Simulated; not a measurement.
# CH7BOSi: two torsions

Program: an electronic-structure code. Level of theory: RKS PBE0-D4/def2-SVP. These are calculated values, not measurements.

## (1) The system as given

SMILES `BC(O)[SiH3]`, 11 atoms, charge 0, spin multiplicity 1.

Atoms are counted from 1 here; the program's logs count them from 0.

Bond lengths: B1–C2 1.513 Å, B1–H5 1.220 Å, B1–H6 1.215 Å, C2–O3 1.394 Å, C2–Si4 2.041 Å, C2–H7 1.116 Å, O3–H8 0.976 Å, Si4–H9 1.506 Å, Si4–H10 1.505 Å, Si4–H11 1.501 Å. Angles: C2–B1–H5 117.4°, C2–B1–H6 121.4°, H5–B1–H6 120.9°, B1–C2–O3 120.1°, B1–C2–Si4 83.3°, B1–C2–H7 118.6°, O3–C2–Si4 112.1°, O3–C2–H7 115.4°, Si4–C2–H7 98.9°, C2–O3–H8 109.0°, C2–Si4–H9 100.6°, C2–Si4–H10 117.0°, C2–Si4–H11 111.3°, H9–Si4–H10 107.5°, H9–Si4–H11 109.4°, H10–Si4–H11 110.4°.

Coordinates:

```mol
CH7BOSi
  3D, bonds by distance, orders not assigned

 11 10  0  0  0  0  0  0  0  0999 V2000
   -0.6495    1.2247    0.3510 B   0  0
    0.2725    0.1317    0.8449 C   0  0
   -0.2047   -0.8446    1.7175 O   0  0
    0.2000   -0.4773   -1.1013 Si  0  0
   -0.1552    2.1135   -0.3234 H   0  0
   -1.8517    1.1605    0.5154 H   0  0
    1.3647    0.3472    0.9181 H   0  0
    0.4415   -1.5743    1.7613 H   0  0
    0.4462   -1.9542   -0.9392 H   0  0
   -1.1122   -0.3137   -1.8192 H   0  0
    1.3140    0.1294   -1.9044 H   0  0
  1  2  8  0
  1  5  8  0
  1  6  8  0
  2  3  8  0
  2  4  8  0
  2  7  8  0
  3  8  8  0
  4  9  8  0
  4 10  8  0
  4 11  8  0
M  END
```

This geometry comes from a loose relaxation at PBE in a small basis, which is not shown.

## (3) The grid

First coordinate, dihedral Si4–C2–O3–H8: 10 values from −180 to 144 °, periodic. Second coordinate, dihedral H5–B1–C2–Si4: 10 values from −180 to 144 °, periodic.

Energies count from the relaxed molecule at the same level. Points are written as (first, second).

(The set-up runs are not shown.)

## (4) Point (−36°, −72°)

input.yaml reads:

```yaml
crystal:
  periodic: [false, false, false]
  atoms:
    - { symbol: B, position_ang: [-0.693672, 1.35559, 0.323413] }
    - { symbol: C, position_ang: [0.086341, 0.11314, 0.731712] }
    - { symbol: O, position_ang: [0.274551, -0.785613, 1.788586] }
    - { symbol: Si, position_ang: [0.339077, -0.591224, -1.076747] }
    - { symbol: H, position_ang: [-0.11599, 2.265493, -0.228767] }
    - { symbol: H, position_ang: [-1.861086, 1.461602, 0.623504] }
    - { symbol: H, position_ang: [1.152321, 0.457306, 0.698164] }
    - { symbol: H, position_ang: [-0.054608, -1.63956, 1.488608] }
    - { symbol: H, position_ang: [0.874605, -1.974921, -0.860386] }
    - { symbol: H, position_ang: [-0.949429, -0.74023, -1.820069] }
    - { symbol: H, position_ang: [1.275818, 0.239599, -1.883394] }
basis:
  gaussian: { orbitals: def2-SVP }
hamiltonian:
  xc: pbe0
  dispersion: d4
output:
  forces: true
relax:
  f_tol: 0.02
  max_steps: 50
  escape_saddle: false
  constraints: [{ sites: [3, 1, 2, 7] }, { sites: [4, 0, 1, 3] }]
scf:
  lower_state_search: "off"
```

The run is started by

```console
$ dft run input.yaml --threads 1 --pin off --max-ram 2560MiB --backend cpu --events-out ev --progress --plain --runs-dir out
```

What time and memory should one allow on 1 thread of Intel Xeon Platinum 8488C (Sapphire Rapids), shared host?

About 23 s, with a peak of 0.2 GiB.
